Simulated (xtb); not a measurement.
# C4H9FSi (SMILES FC1CCC[SiH2]1): GFN2-xTB

What is the vertical ionisation energy of C4H9FSi at GFN2-xTB? 

The calculation is run with xtb 6.7.1.

12 further runs of the same task are left out: 12 set aside as unsound or not needed.

**1. The molecule**

The species is C4H9FSi (15 atoms), meant as a singlet with charge 0. SMILES: `FC1CCC[SiH2]1`. The shape is that of a GFN2-xTB optimisation. This is one conformer, not always the lowest.

Bond lengths: F1–C2 1.394 Å, C2–C3 1.525 Å, C3–C4 1.527 Å, C4–C5 1.533 Å, C2–Si6 1.927 Å, C5–Si6 1.906 Å, C2–H7 1.094 Å, C3–H8 1.092 Å, C3–H9 1.092 Å, C4–H10 1.092 Å, C4–H11 1.092 Å, C5–H12 1.088 Å, C5–H13 1.091 Å, Si6–H14 1.464 Å, Si6–H15 1.460 Å. Some angles: F1–C2–C3 109.2°, F1–C2–Si6 109.2°, C3–C2–Si6 105.2°, C2–C3–C4 108.2°, C3–C4–C5 108.1°, C4–C5–Si6 104.7°, C2–Si6–C5 92.8°, F1–C2–H7 104.8°, C3–C2–H7 111.6°, Si6–C2–H7 116.8°.

**2. Energy and gradient at GFN2-xTB**

input.xyz reads:

```xyz
15

F     -1.34280000     1.87563000    -0.11871000
C     -0.43061000     1.15407000     0.65061000
C     -0.95136000    -0.26626000     0.84356000
C     -0.61046000    -1.07298000    -0.40721000
C      0.87987000    -0.87985000    -0.70821000
Si     1.21398000     0.95897000    -0.33456000
H     -0.37620000     1.69452000     1.59982000
H     -0.45027000    -0.69869000     1.71189000
H     -2.02655000    -0.25900000     1.03146000
H     -1.20315000    -0.69238000    -1.24123000
H     -0.85790000    -2.12753000    -0.27158000
H      1.11004000    -1.17960000    -1.72884000
H      1.47094000    -1.52018000    -0.05127000
H      2.37606000     1.18096000     0.52835000
H      1.19840000     1.83233000    -1.50408000
```

Command:

```bash
xtb input.xyz --grad --gfn 2 --chrg 0 --json > input.out 2> xtb.err
```

What it wrote (excerpt; [...] marks lines left out):

```text
* xtb version 6.7.1
[...]
          :  # basis functions                  39          :
[...]
          :  # electrons                        36          :
[...]
          :  Hamiltonian                  GFN2-xTB          :
[...]
          :  net charge                          0          :
          :  unpaired electrons                  0          :
[...]
   *** convergence criteria satisfied after 12 iterations ***
[...]
         ::                     SUMMARY                     ::
         :::::::::::::::::::::::::::::::::::::::::::::::::::::
         :: total energy             -19.610378716766 Eh    ::
         :: gradient norm              0.000370684450 Eh/a0 ::
         :: HOMO-LUMO gap              5.219976628694 eV    ::
         ::.................................................::
         :: SCC energy               -19.814249200640 Eh    ::
         :: -> isotropic ES            0.031507336228 Eh    ::
         :: -> anisotropic ES          0.002063357814 Eh    ::
         :: -> anisotropic XC          0.002143587059 Eh    ::
         :: -> dispersion             -0.009755880817 Eh    ::
         :: repulsion energy           0.203870483874 Eh    ::
         :: add. restraining           0.000000000000 Eh    ::
         :: total charge               0.000000000000 e     ::
         :::::::::::::::::::::::::::::::::::::::::::::::::::::
[...]
        18        2.0000           -0.3905824             -10.6283 (HOMO)
        19                         -0.1987518              -5.4083 (LUMO)
[...]
     #   Z          covCN         q      C6AA      α(0)
     1   9 F        0.790    -0.284    12.142     4.116
     2   6 C        3.557     0.032    20.942     6.678
     3   6 C        3.851    -0.065    21.714     6.628
     4   6 C        3.860    -0.058    21.576     6.606
     5   6 C        3.703    -0.159    23.761     6.970
     6  14 Si       3.690     0.468    98.024    18.965
     7   1 H        0.924     0.016     2.788     2.611
     8   1 H        0.924     0.025     2.663     2.552
     9   1 H        0.924     0.042     2.419     2.432
    10   1 H        0.924     0.035     2.512     2.479
    11   1 H        0.924     0.027     2.623     2.533
    12   1 H        0.925     0.029     2.596     2.520
    13   1 H        0.924     0.030     2.587     2.515
    14   1 H        0.918    -0.080     4.926     3.471
[...]
     #   Z sym  total        # sym  WBO       # sym  WBO       # sym  WBO
 ---------------------------------------------------------------------------
     1   9 F    0.982 --     2 C    0.925
     2   6 C    3.855 --     3 C    1.016     7 H    0.982     1 F    0.925
                             6 Si   0.828
     3   6 C    3.997 --     2 C    1.016     4 C    1.016     8 H    0.980
                             9 H    0.973
     4   6 C    3.997 --     5 C    1.018     3 C    1.016    10 H    0.983
                            11 H    0.976
     5   6 C    3.985 --     4 C    1.018    12 H    0.983    13 H    0.978
                             6 Si   0.904
     6  14 Si   3.534 --     5 C    0.904    15 H    0.891    14 H    0.885
                             2 C    0.828
     7   1 H    1.000 --     2 C    0.982
     8   1 H    0.999 --     3 C    0.980
[...]
molecular dipole:
                 x           y           z       tot (Debye)
 q only:        1.021      -0.363       0.062
   full:        0.698      -0.620       0.249       2.455
molecular quadrupole (traceless):
[...]
          | TOTAL ENERGY              -19.610378716766 Eh   |
          | GRADIENT NORM               0.000370684450 Eh/α |
          | HOMO-LUMO GAP               5.219976628694 eV   |
           -------------------------------------------------
[...]
```

Standard error:

```text
normal termination of xtb
```

Run time: 0.033 s. Hardware: 1 thread of Intel Xeon Platinum 8488C (Sapphire Rapids), shared host.

**3. The doublet cation at the same level**

.CHRG reads:

```
1
```

.UHF reads:

```
1
```

in.coord reads:

```
$coord angs
    -1.3428000     1.8756300    -0.1187100  F
    -0.4306100     1.1540700     0.6506100  C
    -0.9513600    -0.2662600     0.8435600  C
    -0.6104600    -1.0729800    -0.4072100  C
     0.8798700    -0.8798500    -0.7082100  C
     1.2139800     0.9589700    -0.3345600  Si
    -0.3762000     1.6945200     1.5998200  H
    -0.4502700    -0.6986900     1.7118900  H
    -2.0265500    -0.2590000     1.0314600  H
    -1.2031500    -0.6923800    -1.2412300  H
    -0.8579000    -2.1275300    -0.2715800  H
     1.1100400    -1.1796000    -1.7288400  H
     1.4709400    -1.5201800    -0.0512700  H
     2.3760600     1.1809600     0.5283500  H
     1.1984000     1.8323300    -1.5040800  H
$end
```

Command:

```bash
xtb --grad --gfn 2 -P 1 -- in.coord > xtb.out 2> xtb.err
```

What it wrote (excerpt; [...] marks lines left out):

```text
* xtb version 6.7.1
[...]
          :  # basis functions                  39          :
[...]
          :  # electrons                        35          :
[...]
          :  Hamiltonian                  GFN2-xTB          :
[...]
          :  net charge                          1          :
          :  unpaired electrons                  1          :
[...]
   *** convergence criteria satisfied after 18 iterations ***
[...]
         ::                     SUMMARY                     ::
         :::::::::::::::::::::::::::::::::::::::::::::::::::::
         :: total energy             -19.112570002569 Eh    ::
         :: gradient norm              0.077486812953 Eh/a0 ::
         :: HOMO-LUMO gap              5.488944434119 eV    ::
         ::.................................................::
         :: SCC energy               -19.316440486443 Eh    ::
         :: -> isotropic ES            0.116322989378 Eh    ::
         :: -> anisotropic ES         -0.008224078194 Eh    ::
         :: -> anisotropic XC          0.002082790105 Eh    ::
         :: -> dispersion             -0.008197232861 Eh    ::
         :: repulsion energy           0.203870483874 Eh    ::
         :: add. restraining           0.000000000000 Eh    ::
         :: total charge               1.000000000000 e     ::
         :::::::::::::::::::::::::::::::::::::::::::::::::::::
[...]
        18        1.0088           -0.6028357             -16.4040 (HOMO)
        19                         -0.4011207             -10.9150 (LUMO)
[...]
molecular dipole:
                 x           y           z       tot (Debye)
 q only:        1.222       0.056       0.003
   full:        0.945      -0.040       0.177       2.446
molecular quadrupole (traceless):
[...]
          | TOTAL ENERGY              -19.112570002569 Eh   |
          | GRADIENT NORM               0.077486812953 Eh/α |
          | HOMO-LUMO GAP               5.488944434119 eV   |
           -------------------------------------------------
[...]
```

Standard error:

```text
normal termination of xtb
```

Wall time 0.034 s (1 thread of Intel Xeon Platinum 8488C (Sapphire Rapids), shared host).

**4. Outcome**

Level: GFN2-xTB.

| quantity | value |
| --- | --- |
| singlet C4H9FSi: total energy | -19.61038 Eh |
| singlet C4H9FSi: dipole moment | 2.46 D |
| singlet C4H9FSi: HOMO energy | -10.63 eV |
| singlet C4H9FSi: LUMO energy | -5.41 eV |
| singlet C4H9FSi: HOMO–LUMO gap | 5.22 eV |
| singlet C4H9FSi: dispersion energy | -25.61 kJ/mol |
| singlet C4H9FSi: largest force on an atom | 0.011 eV/Å |
| singlet C4H9FSi: mean polarisability (D4 model) | 74.3 bohr³ |
| doublet cation: total energy | -19.11257 Eh |
| doublet cation: HOMO energy (partly filled) | -16.40 eV |
| doublet cation: LUMO energy | -10.91 eV |
| doublet cation: dispersion energy | -21.52 kJ/mol |
| doublet cation: largest force on an atom | 2.562 eV/Å |
| doublet cation: mean polarisability (D4 model) | 68.9 bohr³ |
| vertical ionisation energy (to the doublet cation) | 13.546 eV |

**Reading.** Removing an electron at fixed nuclei costs 13.55 eV (312 kcal/mol). xTB total energies overstate such differences by several eV unless an empirical shift is taken off; none is applied here. Mulliken charges (singlet C4H9FSi) run from -0.28 on F1 to +0.47 on Si6. Mulliken charges (doublet cation) run from -0.16 on F1 to +0.57 on Si6.
